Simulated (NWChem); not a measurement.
|  | SMILES | formula | geometry optimised at |
|---|---|---|---|
| A | [Si]=S | SiS, singlet | PBE0/def2-SVP |
| B | C=CBr | C2H3Br | PBE0/def2-SVP |
| C | C1C=CC=C1 | C5H6 | PBE0/def2-SVP |
| D | CC(F)(Cl)Cl | C2H3Cl2F | PBE0/def2-SVP |

Question: Rank by dipole moment, lowest first, as NWChem gives it at B3LYP/3-21G. Flexible species stand in one conformer each, which need not be the lowest.

Answer: C (0.54 D), B (1.21 D), A (1.99 D), D (2.36 D)
